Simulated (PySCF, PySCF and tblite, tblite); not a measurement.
# C7H12O: conformers and averaged spectra, part 2 of 2

PySCF and tblite. Atoms count from 0.

### 8 Shieldings, conformer 2: wB97X-D/pcSseg-1 in chloroform

The job: settings as JSON, then the geometry in Å.

```
{"job": {"xc": "wB97X-D", "basis": "pcSseg-1", "solvent": "chloroform", "kind": "nmr", "pop": false}, "charge": 0, "multiplicity": 1}
C      2.575570    -0.237664     0.064811
C      1.907858     0.909922    -0.093670
C      0.441291     1.165522    -0.210733
O      0.096605     2.325264    -0.310663
C     -0.608710     0.041655    -0.201975
C     -1.985894     0.680375    -0.376094
C     -0.572583    -0.695129     1.145213
C     -0.363848    -0.928361    -1.366595
H      3.666250    -0.233485     0.142383
H      2.089520    -1.212574     0.125967
H      2.466038     1.851101    -0.142765
H     -2.051392     1.231895    -1.324599
H     -2.197979     1.395707     0.430503
H     -2.762454    -0.099950    -0.369051
H     -1.377524    -1.446207     1.174935
H      0.377171    -1.214836     1.327813
H     -0.737736     0.004528     1.979085
H     -0.370881    -0.395745    -2.330102
H      0.590144    -1.465774    -1.288970
H     -1.169611    -1.678583    -1.394365
```

What it wrote:

```text
coarse grid: 16128 points
cycle   1  E = -348.8134114634  dE =  1.101e+00  |g| = 8.303e-01  |ddm| = 3.806e+00
cycle   2  E = -348.6866797694  dE =  1.267e-01  |g| = 1.231e+00  |ddm| = 1.711e+00
cycle   3  E = -348.9530061431  dE = -2.663e-01  |g| = 6.869e-02  |ddm| = 1.106e+00
cycle   4  E = -348.9541216167  dE = -1.115e-03  |g| = 3.715e-02  |ddm| = 8.467e-02
cycle   5  E = -348.9544718483  dE = -3.502e-04  |g| = 6.896e-03  |ddm| = 4.288e-02
cycle   6  E = -348.9544881087  dE = -1.626e-05  |g| = 2.515e-03  |ddm| = 1.291e-02
cycle   7  E = -348.9544908136  dE = -2.705e-06  |g| = 1.014e-03  |ddm| = 5.633e-03
final grid: 154128 points
cycle   8  E = -349.0179741596  dE = -2.459e-04  |g| = 3.828e-03  |ddm| = 5.288e-02
cycle   9  E = -349.0179782648  dE = -4.105e-06  |g| = 2.040e-03  |ddm| = 9.109e-03
cycle  10  E = -349.0179791768  dE = -9.120e-07  |g| = 6.939e-04  |ddm| = 2.379e-03
cycle  11  E = -349.0179793259  dE = -1.491e-07  |g| = 2.362e-04  |ddm| = 1.029e-03
cycle  12  E = -349.0179793374  dE = -1.150e-08  |g| = 6.252e-05  |ddm| = 2.966e-04
cycle  13  E = -349.0179793390  dE = -1.592e-09  |g| = 3.919e-05  |ddm| = 1.188e-04
cycle  14  E = -349.0179793394  dE = -3.776e-10  |g| = 1.144e-05  |ddm| = 5.481e-05
converged SCF energy = -349.0179793394

GIAO shielding tensors (ppm)
atom      isotropic    diamagn.    paramagn.     s11        s22        s33       span
  0 C       42.757     258.949    -216.192    -81.812     45.445    164.636    246.449
  1 C       39.972     255.160    -215.188    -64.756     59.639    125.032    189.788
  2 C      -29.791     251.614    -281.405   -120.364    -66.963     97.953    218.317
  3 O     -315.544     403.264    -718.808   -904.439   -375.668    333.474   1237.914
  4 C      139.399     245.832    -106.433    124.364    133.521    160.311     35.948
  5 C      154.706     246.958     -92.252    142.490    143.260    178.367     35.876
  6 C      155.495     248.728     -93.233    136.638    147.739    182.107     45.470
  7 C      155.762     248.131     -92.368    136.877    148.596    181.814     44.937
  8 H       24.759      27.141      -2.381     23.174     24.113     26.991      3.817
  9 H       24.589      33.628      -9.040     21.674     23.271     28.821      7.147
 10 H       25.252      29.783      -4.532     23.122     24.112     28.521      5.399
 11 H       30.188      31.116      -0.928     27.090     27.238     36.237      9.147
 12 H       30.112      31.201      -1.089     27.028     27.167     36.140      9.112
 13 H       30.753      30.868      -0.115     27.199     29.194     35.868      8.669
 14 H       30.190      31.618      -1.429     26.594     28.339     35.635      9.041
 15 H       29.562      32.706      -3.144     24.810     28.808     35.068     10.258
 16 H       30.256      31.564      -1.308     26.502     28.045     36.221      9.719
 17 H       30.251      31.124      -0.873     26.527     27.991     36.235      9.708
 18 H       29.539      32.310      -2.771     24.786     28.766     35.065     10.279
 19 H       30.201      31.249      -1.048     26.545     28.425     35.632      9.087
```

It took 31 s on 1 thread of Arm Neoverse V2, shared host; peak memory 1.2 GiB.

In short: HOMO -9.24 eV, LUMO 0.16 eV; dipole 3.96 D.

### 9 Single-point energy, conformer 2: PBE0/def2-SVPD in chloroform

The job, as its differences from that of step 8:

```diff
@@ -1,2 +1,2 @@
-{"job": {"xc": "wB97X-D", "basis": "pcSseg-1", "solvent": "chloroform", "kind": "nmr", "pop": false}, "charge": 0, "multiplicity": 1}
+{"job": {"xc": "PBE0", "basis": "def2-SVPD", "solvent": "chloroform", "kind": "sp"}, "charge": 0, "multiplicity": 1}
 C      2.575570    -0.237664     0.064811
```

What it wrote:

```text
coarse grid: 16128 points
cycle   1  E = -348.3347504335  dE =  7.400e-01  |g| = 7.744e-01  |ddm| = 8.541e+00
cycle   2  E = -348.0394542857  dE =  2.953e-01  |g| = 1.454e+00  |ddm| = 3.605e+00
cycle   3  E = -348.4568100790  dE = -4.174e-01  |g| = 1.786e-01  |ddm| = 2.545e+00
cycle   4  E = -348.4642956026  dE = -7.486e-03  |g| = 4.815e-02  |ddm| = 4.745e-01
cycle   5  E = -348.4648293285  dE = -5.337e-04  |g| = 1.161e-02  |ddm| = 1.397e-01
cycle   6  E = -348.4648610686  dE = -3.174e-05  |g| = 3.215e-03  |ddm| = 3.521e-02
cycle   7  E = -348.4648631310  dE = -2.062e-06  |g| = 1.194e-03  |ddm| = 8.633e-03
final grid: 154128 points
cycle   8  E = -348.5250366502  dE = -6.063e-05  |g| = 1.240e-02  |ddm| = 3.881e-01
cycle   9  E = -348.5249712730  dE =  6.538e-05  |g| = 2.188e-02  |ddm| = 7.636e-02
cycle  10  E = -348.5250702749  dE = -9.900e-05  |g| = 2.784e-03  |ddm| = 3.821e-02
cycle  11  E = -348.5250719131  dE = -1.638e-06  |g| = 2.770e-04  |ddm| = 4.662e-03
cycle  12  E = -348.5250719292  dE = -1.606e-08  |g| = 1.253e-04  |ddm| = 1.554e-03
cycle  13  E = -348.5250719328  dE = -3.661e-09  |g| = 4.055e-05  |ddm| = 4.435e-04
cycle  14  E = -348.5250719332  dE = -3.772e-10  |g| = 1.385e-05  |ddm| = 1.384e-04
converged SCF energy = -348.5250719332
```

Run time: 20 s. Hardware: 1 thread of Arm Neoverse V2, shared host; peak memory 1 GiB.

In short: HOMO -7.36 eV, LUMO -1.70 eV; dipole 4.04 D.

### 10 Couplings, conformer 1: B3LYP/pcSseg-1+pcJ-1

The job: settings as JSON, then the geometry in Å.

```
{"job": {"xc": "B3LYP", "basis": {"default": "pcSseg-1", "H": "pcJ-1"}, "nuclei": ["H", "F", "P", "Si", "B"], "kind": "j"}, "charge": 0, "multiplicity": 1}
C      3.146852    -0.265370    -0.175362
C      1.896924    -0.667972     0.069151
C      0.814402     0.331419     0.323495
O      1.056418     1.518360     0.323678
C     -0.601379    -0.200495     0.574462
C     -1.542073     0.977678     0.804198
C     -0.583020    -1.104890     1.814233
C     -1.054975    -1.000060    -0.654827
H      3.956760    -0.973691    -0.367241
H      3.372340     0.806074    -0.184725
H      1.647063    -1.732780     0.081656
H     -1.222166     1.575604     1.669312
H     -2.566231     0.616848     0.985541
H     -1.555315     1.648358    -0.066386
H      0.069626    -1.981373     1.686208
H     -0.240997    -0.553185     2.703368
H     -1.599536    -1.476467     2.018227
H     -0.416779    -1.876162    -0.845504
H     -2.082609    -1.366334    -0.501702
H     -1.051537    -0.373004    -1.559854
```

What it wrote:

```text
coarse grid: 16128 points
cycle   1  E = -348.9130309212  dE =  7.622e-01  |g| = 9.074e-01  |ddm| = 3.459e+00
cycle   2  E = -348.3912377716  dE =  5.218e-01  |g| = 1.847e+00  |ddm| = 3.132e+00
cycle   3  E = -349.0669041485  dE = -6.757e-01  |g| = 2.798e-01  |ddm| = 2.581e+00
cycle   4  E = -349.0845668993  dE = -1.766e-02  |g| = 7.378e-02  |ddm| = 3.030e-01
cycle   5  E = -349.0857338212  dE = -1.167e-03  |g| = 2.287e-02  |ddm| = 7.929e-02
cycle   6  E = -349.0858517123  dE = -1.179e-04  |g| = 7.786e-03  |ddm| = 2.336e-02
cycle   7  E = -349.0858646169  dE = -1.290e-05  |g| = 3.036e-03  |ddm| = 7.491e-03
cycle   8  E = -349.0858668573  dE = -2.240e-06  |g| = 5.928e-04  |ddm| = 3.430e-03
final grid: 154128 points
cycle   9  E = -349.1634199431  dE = -6.643e-05  |g| = 8.436e-03  |ddm| = 5.061e-02
cycle  10  E = -349.1633923862  dE =  2.756e-05  |g| = 1.431e-02  |ddm| = 1.843e-02
cycle  11  E = -349.1634349664  dE = -4.258e-05  |g| = 3.143e-03  |ddm| = 1.396e-02
cycle  12  E = -349.1634368352  dE = -1.869e-06  |g| = 2.492e-04  |ddm| = 2.690e-03
cycle  13  E = -349.1634368451  dE = -9.893e-09  |g| = 1.511e-04  |ddm| = 4.227e-04
cycle  14  E = -349.1634368504  dE = -5.329e-09  |g| = 3.835e-05  |ddm| = 1.692e-04
cycle  15  E = -349.1634368507  dE = -2.977e-10  |g| = 1.815e-05  |ddm| = 4.359e-05
converged SCF energy = -349.1634368507

Indirect spin-spin couplings (Hz)
  i      j    bonds     total        FC       PSO       DSO        SD
  8 H    9 H    2      3.161     3.377     3.222    -3.438         -
  8 H   10 H    3     11.117    11.543     0.084    -0.510         -
  8 H   11 H    6     -0.190    -0.026     0.723    -0.886         -
  8 H   13 H    6     -0.191    -0.028     0.719    -0.882         -
  8 H   16 H    6     -0.272    -0.125     0.762    -0.909         -
  8 H   18 H    6     -0.278    -0.131     0.763    -0.910         -
  9 H   10 H    3     17.883    18.800     2.110    -3.027         -
  9 H   14 H    6     -0.176    -0.034     0.594    -0.735         -
  9 H   16 H    6     -0.268    -0.092     0.903    -1.079         -
  9 H   17 H    6     -0.182    -0.042     0.586    -0.727         -
  9 H   18 H    6     -0.279    -0.103     0.901    -1.076         -
 10 H   14 H    5      0.271    -0.226    -2.419     2.915         -
 10 H   17 H    5      0.273    -0.221    -2.405     2.899         -
 11 H   12 H    2    -12.950   -12.884     2.130    -2.197         -
 11 H   13 H    2    -15.266   -15.246     1.934    -1.955         -
 11 H   16 H    4     -0.360    -0.254     0.283    -0.389         -
 11 H   17 H    4      4.419     4.655     1.563    -1.799         -
 11 H   19 H    4     -0.203     0.010     1.247    -1.460         -
 12 H   13 H    2    -12.956   -12.890     2.130    -2.196         -
 12 H   15 H    4     -0.357    -0.245     0.335    -0.447         -
 12 H   19 H    4     -0.359    -0.246     0.342    -0.455         -
 13 H   14 H    4      4.418     4.653     1.564    -1.799         -
 13 H   15 H    4     -0.194     0.018     1.248    -1.461         -
 13 H   18 H    4     -0.358    -0.253     0.275    -0.379         -
 14 H   15 H    2    -13.433   -13.378     2.043    -2.098         -
 14 H   16 H    2    -14.531   -14.481     2.047    -2.097         -
 14 H   18 H    4     -0.375    -0.275     0.309    -0.409         -
 14 H   19 H    4     -0.195     0.013     1.238    -1.446         -
 15 H   16 H    2    -14.321   -14.241     2.088    -2.168         -
 15 H   17 H    4     -0.188     0.020     1.240    -1.448         -
 15 H   18 H    4     -0.338    -0.126     1.258    -1.471         -
 15 H   19 H    4      3.825     4.054     1.569    -1.798         -
 16 H   17 H    4     -0.374    -0.276     0.298    -0.396         -
 16 H   19 H    4     -0.329    -0.117     1.260    -1.472         -
 17 H   18 H    2    -14.525   -14.476     2.044    -2.094         -
 17 H   19 H    2    -13.424   -13.369     2.038    -2.093         -
 18 H   19 H    2    -14.306   -14.226     2.085    -2.165         -
```

It took 46 s on 1 thread of Arm Neoverse V2, shared host; peak memory 1.2 GiB.

In short: HOMO -6.92 eV, LUMO -1.80 eV; dipole 2.61 D.

### 11 Couplings, conformer 2: B3LYP/pcSseg-1+pcJ-1

The job: settings as JSON, then the geometry in Å.

```
{"job": {"xc": "B3LYP", "basis": {"default": "pcSseg-1", "H": "pcJ-1"}, "nuclei": ["H", "F", "P", "Si", "B"], "kind": "j"}, "charge": 0, "multiplicity": 1}
C      2.575570    -0.237664     0.064811
C      1.907858     0.909922    -0.093670
C      0.441291     1.165522    -0.210733
O      0.096605     2.325264    -0.310663
C     -0.608710     0.041655    -0.201975
C     -1.985894     0.680375    -0.376094
C     -0.572583    -0.695129     1.145213
C     -0.363848    -0.928361    -1.366595
H      3.666250    -0.233485     0.142383
H      2.089520    -1.212574     0.125967
H      2.466038     1.851101    -0.142765
H     -2.051392     1.231895    -1.324599
H     -2.197979     1.395707     0.430503
H     -2.762454    -0.099950    -0.369051
H     -1.377524    -1.446207     1.174935
H      0.377171    -1.214836     1.327813
H     -0.737736     0.004528     1.979085
H     -0.370881    -0.395745    -2.330102
H      0.590144    -1.465774    -1.288970
H     -1.169611    -1.678583    -1.394365
```

What it wrote:

```text
coarse grid: 16128 points
cycle   1  E = -348.9057140736  dE =  7.616e-01  |g| = 9.077e-01  |ddm| = 3.482e+00
cycle   2  E = -348.3932189816  dE =  5.125e-01  |g| = 1.826e+00  |ddm| = 3.067e+00
cycle   3  E = -349.0601452977  dE = -6.669e-01  |g| = 2.826e-01  |ddm| = 2.539e+00
cycle   4  E = -349.0783341441  dE = -1.819e-02  |g| = 7.561e-02  |ddm| = 3.080e-01
cycle   5  E = -349.0795446878  dE = -1.211e-03  |g| = 2.403e-02  |ddm| = 8.681e-02
cycle   6  E = -349.0796708441  dE = -1.262e-04  |g| = 8.394e-03  |ddm| = 2.760e-02
cycle   7  E = -349.0796870242  dE = -1.618e-05  |g| = 2.957e-03  |ddm| = 8.501e-03
cycle   8  E = -349.0796890001  dE = -1.976e-06  |g| = 6.353e-04  |ddm| = 2.687e-03
final grid: 154128 points
cycle   9  E = -349.1578765339  dE = -6.354e-05  |g| = 7.975e-03  |ddm| = 4.105e-02
cycle  10  E = -349.1578528052  dE =  2.373e-05  |g| = 1.324e-02  |ddm| = 1.695e-02
cycle  11  E = -349.1578899574  dE = -3.715e-05  |g| = 3.126e-03  |ddm| = 1.313e-02
cycle  12  E = -349.1578918191  dE = -1.862e-06  |g| = 2.741e-04  |ddm| = 2.779e-03
cycle  13  E = -349.1578918337  dE = -1.455e-08  |g| = 1.279e-04  |ddm| = 4.601e-04
cycle  14  E = -349.1578918376  dE = -3.888e-09  |g| = 2.796e-05  |ddm| = 1.440e-04
cycle  15  E = -349.1578918377  dE = -1.759e-10  |g| = 6.975e-06  |ddm| = 2.943e-05
converged SCF energy = -349.1578918377

Indirect spin-spin couplings (Hz)
  i      j    bonds     total        FC       PSO       DSO        SD
  8 H    9 H    2      0.584     0.711     3.045    -3.172         -
  8 H   10 H    3     13.922    14.312     0.025    -0.414         -
  8 H   11 H    6     -0.208    -0.037     0.795    -0.966         -
  8 H   12 H    6     -0.203    -0.030     0.803    -0.976         -
  8 H   13 H    6     -0.182    -0.018     0.857    -1.021         -
  8 H   16 H    6     -0.174    -0.017     0.688    -0.844         -
  8 H   17 H    6     -0.180    -0.025     0.677    -0.832         -
  9 H   10 H    3     20.759    21.616     2.123    -2.980         -
  9 H   11 H    6     -0.176    -0.041     0.659    -0.794         -
  9 H   12 H    6     -0.170    -0.034     0.662    -0.799         -
  9 H   16 H    6     -0.178    -0.112     0.208    -0.274         -
  9 H   17 H    6     -0.188    -0.122     0.200    -0.266         -
 10 H   13 H    5      0.528     0.730     1.139    -1.341         -
 10 H   14 H    5     -0.277    -0.058     1.235    -1.454         -
 10 H   15 H    5     -0.220    -0.039     0.749    -0.929         -
 10 H   18 H    5     -0.227    -0.046     0.751    -0.932         -
 10 H   19 H    5     -0.256    -0.038     1.234    -1.453         -
 11 H   12 H    2    -15.251   -15.232     1.913    -1.932         -
 11 H   13 H    2    -12.876   -12.812     2.106    -2.169         -
 11 H   14 H    4      0.290     0.502     1.248    -1.461         -
 11 H   15 H    4      4.545     4.779     1.557    -1.792         -
 11 H   16 H    4     -0.182     0.032     1.246    -1.460         -
 11 H   19 H    4     -0.351    -0.258     0.209    -0.303         -
 12 H   13 H    2    -12.806   -12.741     2.110    -2.175         -
 12 H   14 H    4     -0.360    -0.265     0.221    -0.316         -
 12 H   17 H    4     -0.197     0.017     1.244    -1.458         -
 12 H   18 H    4      4.554     4.788     1.557    -1.791         -
 12 H   19 H    4      0.329     0.541     1.248    -1.460         -
 13 H   16 H    4     -0.371    -0.261     0.338    -0.448         -
 13 H   17 H    4     -0.371    -0.259     0.348    -0.460         -
 14 H   15 H    2    -13.880   -13.839     2.031    -2.072         -
 14 H   16 H    2    -14.671   -14.598     2.050    -2.123         -
 14 H   17 H    4     -0.343    -0.131     1.245    -1.457         -
 14 H   18 H    4     -0.369    -0.270     0.278    -0.378         -
 15 H   16 H    2    -13.864   -13.823     1.981    -2.022         -
 15 H   17 H    4     -0.297    -0.080     1.210    -1.426         -
 15 H   19 H    4     -0.373    -0.269     0.302    -0.405         -
 16 H   17 H    4      3.627     3.857     1.546    -1.777         -
 16 H   18 H    4     -0.277    -0.060     1.212    -1.430         -
 16 H   19 H    4     -0.357    -0.146     1.241    -1.452         -
 17 H   18 H    2    -13.874   -13.834     1.981    -2.021         -
 17 H   19 H    2    -14.687   -14.615     2.050    -2.122         -
 18 H   19 H    2    -13.919   -13.880     2.028    -2.067         -
```

Run time: 49 s. Hardware: 1 thread of Arm Neoverse V2, shared host; peak memory 1.2 GiB.

Key values: HOMO -6.97 eV, LUMO -1.86 eV; dipole 2.99 D.

### 12 Boltzmann average: properties at wB97X-D/pcSseg-1 in chloroform

The job: settings as JSON, then the geometry in Å.

```
{"job": {"study": "conf", "smiles": "C=CC(=O)C(C)(C)C", "search": {"seed": 8587, "n_embed": 90, "ff_keep": 18, "window": 3.0, "nmax": 8, "temps": [150, 200, 250, 298.15, 400], "t_ref": 298.15, "order": 0.002, "geom": true}, "level": {"nmr": {"xc": "wB97X-D", "basis": "pcSseg-1", "solvent": "chloroform"}, "sp": {"xc": "PBE0", "basis": "def2-SVPD", "solvent": "chloroform"}, "j": {"xc": "B3LYP", "basis": {"default": "pcSseg-1", "H": "pcJ-1"}, "nuclei": ["H", "F", "P", "Si", "B"], "top": 4}}, "kind": "conf"}, "charge": 0, "multiplicity": 1}
C      3.146852    -0.265370    -0.175362
C      1.896924    -0.667972     0.069151
C      0.814402     0.331419     0.323495
O      1.056418     1.518360     0.323678
C     -0.601379    -0.200495     0.574462
C     -1.542073     0.977678     0.804198
C     -0.583020    -1.104890     1.814233
C     -1.054975    -1.000060    -0.654827
H      3.956760    -0.973691    -0.367241
H      3.372340     0.806074    -0.184725
H      1.647063    -1.732780     0.081656
H     -1.222166     1.575604     1.669312
H     -2.566231     0.616848     0.985541
H     -1.555315     1.648358    -0.066386
H      0.069626    -1.981373     1.686208
H     -0.240997    -0.553185     2.703368
H     -1.599536    -1.476467     2.018227
H     -0.416779    -1.876162    -0.845504
H     -2.082609    -1.366334    -0.501702
H     -1.051537    -0.373004    -1.559854
```

What it wrote:

```text
conformer  sym    E(xTB)   E(DFT)   G(298.15 K)  weight  dipole/D
    1     Cs      0.000    0.000    0.000   0.9872    3.446
    2     Cs      3.392    2.674    2.575   0.0128    4.042

mean shielding (ppm) by class
class atoms           150 K      200 K      250 K   298.15 K      400 K
  0 C  0             42.463     42.463     42.464     42.466     42.474
  1 C  1             47.164     47.154     47.124     47.073     46.896
  2 C  2            -26.524    -26.528    -26.542    -26.565    -26.645
  3 O  3           -241.676   -241.779   -242.079   -242.607   -244.424
  4 C  4            140.364    140.362    140.359    140.352    140.328
  5 C  5,6,7        157.959    157.955    157.944    157.925     157.86
  6 H  8             25.005     25.005     25.004     25.002     24.996
  7 H  9             24.264     24.265     24.266     24.268     24.276
  8 H  10            24.303     24.305     24.309     24.315     24.339
  9 H  11,12,13      30.256     30.255     30.255     30.254     30.251
```

The search (ETKDG and KDG, MMFF94s, GFN2-xTB) embedded 90 structures, kept 2 distinct ones after the force field and 2 after xTB; 2 were carried on (window 3.0 kcal/mol at the search's own energies). Energies: PBE0/def2-SVPD in chloroform with D3(BJ).

Conformer by conformer (298 K):

```tsv
no.	group	mirror pair	ΔE xTB	ΔE DFT	ΔG	weight (%)	μ (D)	C0–C1–C2–O3 (°)	O3–C2–C4–C5 (°)	A, B, C (GHz)
1	Cs	no	0.00	0.00	0.00	98.7	3.45	-1	0	3.14, 1.50, 1.31
2	Cs	no	3.39	2.67	2.58	1.3	4.04	178	2	2.65, 1.78, 1.40
```

Energies in kcal/mol. ΔG holds xTB vibrations and rotation, symmetry numbers and mirror pairs.

Weights (%) by temperature:

```tsv
no.	150 K	200 K	250 K	298 K	400 K
1	100.0	99.8	99.4	98.7	96.3
2	0.0	0.2	0.6	1.3	3.7
```

How the weights hang on the way they are made:

```tsv
scheme	1	2	mean μ (D)
DFT free energy	99	1	3.45
DFT energy, symmetry counted	99	1	3.45
DFT energy alone	99	1	3.45
xTB energy, symmetry counted	100	0	3.45
xTB free energy	100	0	3.45
lowest conformer only	100	0	3.45
equal weights	50	50	3.74
conformers found from three starts alone	100	0	3.45
```

Shifts against references run at the same level ($^{13}$C TMS 185.3, $^{1}$H TMS 31.36, $^{17}$O H2O 339.6 ppm of shielding), by class of atoms, at 298 K:

```tsv
atoms	environment	no. 1	no. 2	average
C2	ketone carbonyl carbon	211.8	215.1	211.8
C0	β carbon of a C=C–C=O unit	142.8	142.5	142.8
C1	α carbon of a C=C–C=O unit	138.1	145.3	138.2
C4	quaternary sp3 carbon α to a carbonyl	44.9	45.9	44.9
C5, C6, C7	methyl carbon	27.3	30.0	27.4
H9	hydrogen on a β carbon of a C=C–C=O unit	7.10	6.77	7.09
H10	hydrogen on an α carbon of a C=C–C=O unit	7.06	6.11	7.05
H8	hydrogen on a β carbon of a C=C–C=O unit	6.36	6.60	6.36
H11, H12, H13 and 6 more	hydrogen on a methyl carbon	1.11	1.24	1.11
O3	ketone oxygen	581.3	655.2	582.2
```

Couplings (Hz, B3LYP/pcSseg-1+pcJ-1; one pair named for each class), from conformers that hold 100 % of the weight:

```tsv
pair	bonds	no. 1	no. 2	average
H11–H12	2	-14.0	-14.0	-14.0
H8–H9	2	3.2	0.6	3.1
H9–H10	3	17.9	20.8	17.9
H8–H10	3	11.1	13.9	11.2
```

Effective distances for nuclear Overhauser effects, ⟨r⁻⁶⟩^(−1/6) over all pairs of two classes (Å): H8···H9 1.88; H8···H10 2.47; H10···H11 2.85; H9···H10 3.08; H9···H11 4.66.

### 13 Results

The summary covers parts 1 to 2.

| quantity | value |
| --- | --- |
| conformers | 2; the first in weight is no. 1 (Cs), 99 % at 298 K |
| root-mean-square dipole | 3.45 D |
| averaged $^{13}$C shifts (wB97X-D/pcSseg-1 in chloroform) | 211.8, 142.8, 138.2, 44.9, 27.4 ppm |
| averaged $^{1}$H shifts (wB97X-D/pcSseg-1 in chloroform) | 7.09, 7.05, 6.36, 1.11 ppm |

Conformer 1 leads with 99 % at 298 K, and its share goes from 100 % at 150 K to 96 % at 400 K. Among vicinal couplings, H9–H10 differs most between the conformers listed (17.9 for no. 1, 20.8 for no. 2; average 17.9 Hz).
